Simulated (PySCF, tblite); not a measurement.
# C₇H₇BCl₂: geometry, infrared bands and NMR shifts

Wanted: the infrared bands and NMR shifts of C₇H₇BCl₂ (`C=C1BC=C(C(Cl)Cl)C1=C`), by calculation.

Programs: tblite 0.8.0 and PySCF 2.14.0, with density-fitted response routines of our own. Each step states its level of theory. These are calculated values for one molecule in the gas phase, unless marked as measured. Atoms count from 0, in the outputs and in this text.

## 1. The starting structure

17 atoms, charge 0, multiplicity 1; geometry from: force field or distance geometry start.

Bonds of the start (Å): C0–C1 1.35, C1–B2 1.53, B2–C3 1.56, C3–C4 1.35, C4–C5 1.51, C5–Cl6 1.78, C5–Cl7 1.77, C4–C8 1.49, C8–C9 1.34, C8–C1 1.47, C0–H10 1.08, C0–H11 1.07, B2–H12 1.18, C3–H13 1.07, C5–H14 1.12, C9–H15 1.08, C9–H16 1.07.

## 2. Relaxing the molecule with GFN2-xTB

Job settings and geometry (Å):

```
{"job": {"kind": "relax", "xc": "GFN2-xTB", "basis": "xTB"}, "charge": 0, "multiplicity": 1}
C      2.669500    -0.174200    -0.470200
C      1.406400     0.260500    -0.297000
B      0.944100     1.722900    -0.355500
C     -0.590700     1.652000    -0.080000
C     -0.949600     0.373000     0.138400
C     -2.375200    -0.024800     0.431000
Cl    -2.480100    -0.801900     2.028000
Cl    -2.996800    -1.108600    -0.822800
C      0.218400    -0.541900     0.018400
C      0.174800    -1.868200     0.171200
H      2.912100    -1.221300    -0.404300
H      3.449700     0.529600    -0.688300
H      1.574600     2.692400    -0.570500
H     -1.261700     2.488400    -0.041800
H     -3.029600     0.881000     0.458800
H      1.069000    -2.466700     0.080800
H     -0.741900    -2.379900     0.394100
```

The run is started by

```bash
> OMP_NUM_THREADS=1 python probes_run.py task.json out
```

This one command runs all jobs of the session in turn.

Standard output:

```text
step      E/eV     max force
  0    -783.82708    0.976
  1    -783.86757    0.880
  2    -783.88595    0.367
  3    -783.89648    0.256
  4    -783.90491    0.232
  5    -783.90838    0.178
  6    -783.91117    0.121
  7    -783.91261    0.135
  8    -783.91407    0.110
  9    -783.91543    0.082
 10    -783.91654    0.077
 11    -783.91752    0.090
 12    -783.91861    0.092
 13    -783.91967    0.093
 14    -783.92044    0.076
 15    -783.92095    0.056
 16    -783.92140    0.064
 17    -783.92194    0.070
 18    -783.92250    0.066
 19    -783.92294    0.041
 20    -783.92320    0.041
 21    -783.92333    0.035
 22    -783.92342    0.029
 23    -783.92350    0.023
 24    -783.92356    0.017
 25    -783.92359    0.016
 26    -783.92362    0.011
 27    -783.92363    0.008
```

Hardware: 1 thread of Arm Neoverse N1, shared host.

Relaxation path:

| step | energy from step 0 (eV) | largest force (eV/Å) |
| --- | --- | --- |
| 0 | 0.0000 | 0.9757 |
| 1 | -0.0405 | 0.8802 |
| 2 | -0.0589 | 0.3665 |
| 3 | -0.0694 | 0.2559 |
| 4 | -0.0778 | 0.2322 |
| 5 | -0.0813 | 0.1776 |
| 6 | -0.0841 | 0.1206 |
| 7 | -0.0855 | 0.1346 |
| 8 | -0.0870 | 0.1104 |
| 9 | -0.0883 | 0.0820 |
| 10 | -0.0895 | 0.0766 |
| 11 | -0.0904 | 0.0898 |
| 12 | -0.0915 | 0.0919 |
| 13 | -0.0926 | 0.0927 |
| 14 | -0.0934 | 0.0756 |
| 15 | -0.0939 | 0.0555 |
| 16 | -0.0943 | 0.0639 |
| 17 | -0.0949 | 0.0698 |
| 18 | -0.0954 | 0.0660 |
| 19 | -0.0959 | 0.0412 |
| 20 | -0.0961 | 0.0408 |
| 21 | -0.0962 | 0.0350 |
| 22 | -0.0963 | 0.0292 |
| 23 | -0.0964 | 0.0228 |
| 24 | -0.0965 | 0.0169 |
| 25 | -0.0965 | 0.0162 |
| 26 | -0.0965 | 0.0114 |
| 27 | -0.0965 | 0.0079 |

Close pairs (by a distance rule), those that changed most:

| bond | before (Å) | after (Å) | change (Å) |
| --- | --- | --- | --- |
| C5–H14 | 1.118 | 1.092 | -0.026 |
| C1–B2 | 1.535 | 1.559 | +0.025 |
| C4–C8 | 1.489 | 1.465 | -0.024 |
| C4–C5 | 1.509 | 1.486 | -0.022 |
| B2–C3 | 1.561 | 1.541 | -0.020 |
| C5–Cl7 | 1.770 | 1.788 | +0.018 |
| C1–C8 | 1.468 | 1.484 | +0.016 |
| B2–H12 | 1.176 | 1.164 | -0.012 |

The end geometry stands in the next job.

## 3. Infrared spectrum with GFN2-xTB

Job settings and geometry (Å):

```
{"job": {"kind": "ir", "xc": "GFN2-xTB", "basis": "xTB"}, "charge": 0, "multiplicity": 1}
C      2.629439    -0.202821    -0.460682
C      1.403144     0.297482    -0.288067
B      0.932212     1.782255    -0.361830
C     -0.579584     1.695050    -0.078751
C     -0.929138     0.401835     0.125106
C     -2.319880    -0.028559     0.424507
Cl    -2.413876    -0.827054     2.021511
Cl    -2.933747    -1.137144    -0.836269
C      0.204059    -0.520488     0.019452
C      0.154261    -1.844194     0.173531
H      2.856321    -1.255981    -0.390378
H      3.462278     0.443695    -0.683109
H      1.573750     2.729173    -0.579028
H     -1.317146     2.482305    -0.030670
H     -3.008395     0.818502     0.458041
H      1.036701    -2.453281     0.079419
H     -0.757397    -2.368745     0.397308
```

Standard output:

```text
mode    cm-1     km/mol
  1      37.5      0.29
  2      63.8      0.51
  3     114.5      0.15
  4     140.7      2.42
  5     210.8      0.29
  6     217.6      1.57
  7     273.4      3.16
  8     322.8      0.52
  9     335.1      0.43
 10     410.7      3.26
 11     428.1      0.00
 12     543.2      0.01
 13     548.8      0.93
 14     628.3      6.45
 15     640.7      0.54
 16     692.3      1.08
 17     714.9     71.70
 18     734.9      0.58
 19     753.0      0.49
 20     773.7      4.37
 21     833.1      3.47
 22     867.0     28.33
 23     895.6      4.91
 24     911.6      3.48
 25     920.7     29.27
 26     927.6     11.01
 27    1082.8     12.45
 28    1115.2     33.14
 29    1156.4     55.47
 30    1160.0     83.50
 31    1179.5     21.89
 32    1223.7     40.02
 33    1322.5      4.63
 34    1392.4      0.63
 35    1424.4     15.58
 36    1550.2     57.03
 37    1658.2     31.01
 38    1666.8      0.80
 39    2698.6    159.04
 40    2939.5      0.13
 41    3075.9     19.37
 42    3083.7     42.52
 43    3112.6     22.79
 44    3116.9     11.80
 45    3142.6     25.90
```

Which atoms move in the most intense modes:

| cm⁻¹ | km/mol | atoms |
| --- | --- | --- |
| 715 | 71.7 | H12 36 %, B2 33 %, C1 11 % |
| 1115 | 33.1 | H13 31 %, B2 17 %, C4 11 % |
| 1156 | 55.5 | H14 93 % |
| 1160 | 83.5 | B2 27 %, C3 19 %, H14 13 % |
| 1224 | 40.0 | C1 18 %, H13 17 %, H14 17 %, C8 13 % |
| 1550 | 57.0 | C4 56 %, C3 41 % |
| 2699 | 159.0 | H12 91 % |
| 3084 | 42.5 | H13 92 % |

## 4. Nuclear shieldings: PBE0/pcSseg-1

Same as in step 3 but for these lines:

```diff
@@ -1,2 +1,2 @@
-{"job": {"kind": "ir", "xc": "GFN2-xTB", "basis": "xTB"}, "charge": 0, "multiplicity": 1}
+{"job": {"kind": "nmr", "xc": "PBE0", "basis": "pcSseg-1"}, "charge": 0, "multiplicity": 1}
 C      2.629439    -0.202821    -0.460682
```

Method: GIAO PBE0/pcSseg-1 NMR shielding, non-relativistic, gas phase.

Standard output:

```text
coarse grid: 16280 points
cycle   1  E = -1215.2726843949  dE =  1.517e+00  |g| = 5.258e-01  |ddm| = 4.250e+00
cycle   2  E = -1215.1851579625  dE =  8.753e-02  |g| = 8.189e-01  |ddm| = 1.456e+00
cycle   3  E = -1215.3448514841  dE = -1.597e-01  |g| = 1.159e-01  |ddm| = 9.580e-01
cycle   4  E = -1215.3477778843  dE = -2.926e-03  |g| = 5.027e-02  |ddm| = 1.849e-01
cycle   5  E = -1215.3483725673  dE = -5.947e-04  |g| = 1.896e-02  |ddm| = 7.405e-02
cycle   6  E = -1215.3484717132  dE = -9.915e-05  |g| = 4.661e-03  |ddm| = 2.487e-02
cycle   7  E = -1215.3484767900  dE = -5.077e-06  |g| = 2.073e-03  |ddm| = 7.010e-03
final grid: 150760 points
cycle   8  E = -1215.4054232325  dE = -4.701e-05  |g| = 9.456e-03  |ddm| = 4.875e-02
cycle   9  E = -1215.4053929943  dE =  3.024e-05  |g| = 1.400e-02  |ddm| = 2.850e-02
cycle  10  E = -1215.4054442317  dE = -5.124e-05  |g| = 3.291e-03  |ddm| = 1.900e-02
cycle  11  E = -1215.4054468417  dE = -2.610e-06  |g| = 5.277e-04  |ddm| = 2.954e-03
cycle  12  E = -1215.4054469066  dE = -6.485e-08  |g| = 1.928e-04  |ddm| = 7.204e-04
cycle  13  E = -1215.4054469159  dE = -9.293e-09  |g| = 6.399e-05  |ddm| = 2.523e-04
cycle  14  E = -1215.4054469169  dE = -9.879e-10  |g| = 1.422e-05  |ddm| = 7.212e-05
converged SCF energy = -1215.4054469169

GIAO shielding tensors (ppm)
atom      isotropic    diamagn.    paramagn.     s11        s22        s33       span
  0 C       47.362     253.295    -205.933    -59.925     34.687    167.324    227.249
  1 C       28.187     257.257    -229.070    -85.286      6.747    163.100    248.386
  2 B       39.207     191.734    -152.527     -3.059      9.211    111.469    114.528
  3 C       39.770     252.041    -212.271    -55.946     19.151    156.106    212.052
  4 C        7.368     261.967    -254.599   -109.254      6.649    124.709    233.962
  5 C      102.032     240.407    -138.375     70.371    114.537    121.188     50.816
  6 Cl     641.144    1146.003    -504.860    360.347    588.009    975.075    614.728
  7 Cl     641.440    1146.000    -504.560    361.167    588.383    974.771    613.604
  8 C       37.197     256.310    -219.112    -68.169     42.373    137.388    205.557
  9 C       66.105     254.980    -188.875    -30.137     51.783    176.669    206.806
 10 H       24.812      31.668      -6.856     22.015     23.618     28.803      6.788
 11 H       25.074      28.150      -3.076     23.118     23.795     28.310      5.192
 12 H       25.040      29.910      -4.871     21.895     26.148     27.075      5.180
 13 H       24.710      31.463      -6.753     20.521     24.302     29.307      8.785
 14 H       24.805      28.669      -3.864     20.588     23.429     30.397      9.809
 15 H       25.330      31.381      -6.050     23.547     24.777     27.668      4.121
 16 H       25.006      30.249      -5.243     22.097     23.136     29.786      7.690
```

It took 91 s on 1 thread of Arm Neoverse N1, shared host; peak memory 0.96 GiB.

The references, computed at this level on geometries of the same kind, shield at (ppm): ¹H TMS 31.72, ¹³C TMS 186.9, ¹¹B BF3·OEt2 100.1, ³⁵Cl HCl 950. Their shielding less the atom's gives the shift. The references are single molecules in the gas phase. Atoms listed in one row are averaged.

| atoms | environment | σ (ppm) | δ (ppm) | δ scaled to CDCl3 |
| --- | --- | --- | --- | --- |
| C4 | fully substituted alkene carbon | 7.4 | 179.6 | 173.3 |
| C1 | fully substituted alkene carbon | 28.2 | 158.7 | 153.0 |
| C8 | fully substituted alkene carbon | 37.2 | 149.7 | 144.2 |
| C3 | alkene CH | 39.8 | 147.2 | 141.7 |
| C0 | terminal =CH2 carbon | 47.4 | 139.6 | 134.3 |
| C9 | terminal =CH2 carbon | 66.1 | 120.8 | 116.0 |
| C5 | allylic sp3 CH bonded to 2 Cl | 102.0 | 84.9 | 80.9 |
| H13 | hydrogen on an alkene CH | 24.71 | 7.01 | 6.71 |
| H14 | hydrogen on an allylic sp3 CH bonded to 2 Cl | 24.80 | 6.91 | 6.62 |
| H10 | hydrogen on a terminal =CH2 carbon | 24.81 | 6.91 | 6.62 |
| H16 | hydrogen on a terminal =CH2 carbon | 25.01 | 6.71 | 6.43 |
| H12 | hydrogen on a boron bonded to 2 C, in a 5-membered ring | 25.04 | 6.68 | – |
| H11 | hydrogen on a terminal =CH2 carbon | 25.07 | 6.64 | 6.37 |
| H15 | hydrogen on a terminal =CH2 carbon | 25.33 | 6.39 | 6.13 |
| B2 | boron bonded to 2 C, H, in a 5-membered ring | 39.2 | 60.9 | – |
| Cl6, Cl7 | chlorine bonded to C | 641 | 308 | – |

The scaled column applies a straight-line fit of computed shieldings to shifts measured in CDCl3, with any fitted terms for Cl, Br or S neighbours (root-mean-square error 0.16 ppm for H, 1.9 ppm for C).

The run also stored atomic charges by several schemes (e):

| atoms | Mulliken | IAO | Hirshfeld | ESP fit |
| --- | --- | --- | --- | --- |
| C0 | -0.02 | -0.23 | -0.05 | -0.37 |
| C1 | -0.43 | -0.12 | -0.07 | 0.01 |
| B2 | 0.48 | 0.09 | 0.12 | 0.16 |
| C3 | -0.25 | -0.26 | -0.11 | -0.25 |
| C4 | -0.07 | 0.05 | 0.01 | 0.32 |
| C5 | -0.20 | -0.10 | 0.04 | -0.67 |
| Cl6, Cl7 | -0.04 | -0.06 | -0.04 | 0.02 |
| C8 | -0.23 | 0.00 | -0.01 | -0.02 |
| C9 | 0.06 | -0.28 | -0.09 | -0.35 |

Mayer bond orders: C0–C1 1.93, C1–B2 0.93, B2–C3 1.01, C3–C4 1.74, C4–C5 0.91, C5–Cl6 1.05, C5–Cl7 1.05, C4–C8 1.01, C8–C9 1.96, C8–C1 1.07.

Ring of atoms C1, B2, C3, C4, C8: NICS(0) 3.9, NICS(1) -3.8, NICS(1)zz -3.5 ppm (means of both faces).

## 5. What came out

```
                                                                quantity                                               value
                               strongest single infrared mode (GFN2-xTB)                               2699 cm⁻¹, 159 km/mol
                                            zero-point energy (GFN2-xTB)                                       73.0 kcal/mol
                                  ¹³C shifts against TMS (PBE0/pcSseg-1)  179.6, 158.7, 149.7, 147.2, 139.6, 120.8, 84.9 ppm
                                   ¹H shifts against TMS (PBE0/pcSseg-1)        7.01, 6.91, 6.91, 6.71, 6.68, 6.64, 6.39 ppm
                             ¹¹B shifts against BF3·OEt2 (PBE0/pcSseg-1)                                            60.9 ppm
³⁵Cl shifts against HCl (PBE0/pcSseg-1, means over atoms taken as alike)                                             308 ppm
```

In words: Over 27 steps the energy fell by 0.097 eV; of the close pairs, C5–H14 changed most, 1.118 to 1.092 Å. No mode is imaginary among the 45: a minimum at this level. The strongest single mode, at 2699 cm⁻¹, moves mainly H12. Unscaled tight-binding wavenumbers are off by several per cent, some by more. Its intensities can rank the bands wrongly. C5 stands next to heavy halogen, whose spin-orbit shielding this run leaves out, so the computed shift lies too far downfield, most of all for carbon beside Br or I. The most deshielded hydrogen is H13 (hydrogen on an alkene CH), at 7.01 ppm: attached to an sp2 carbon and in the plane of the double bond. At PBE0/pcSseg-1: The largest span, 614 ppm, is at Cl6, Cl7, where the paramagnetic term is -505 ppm.
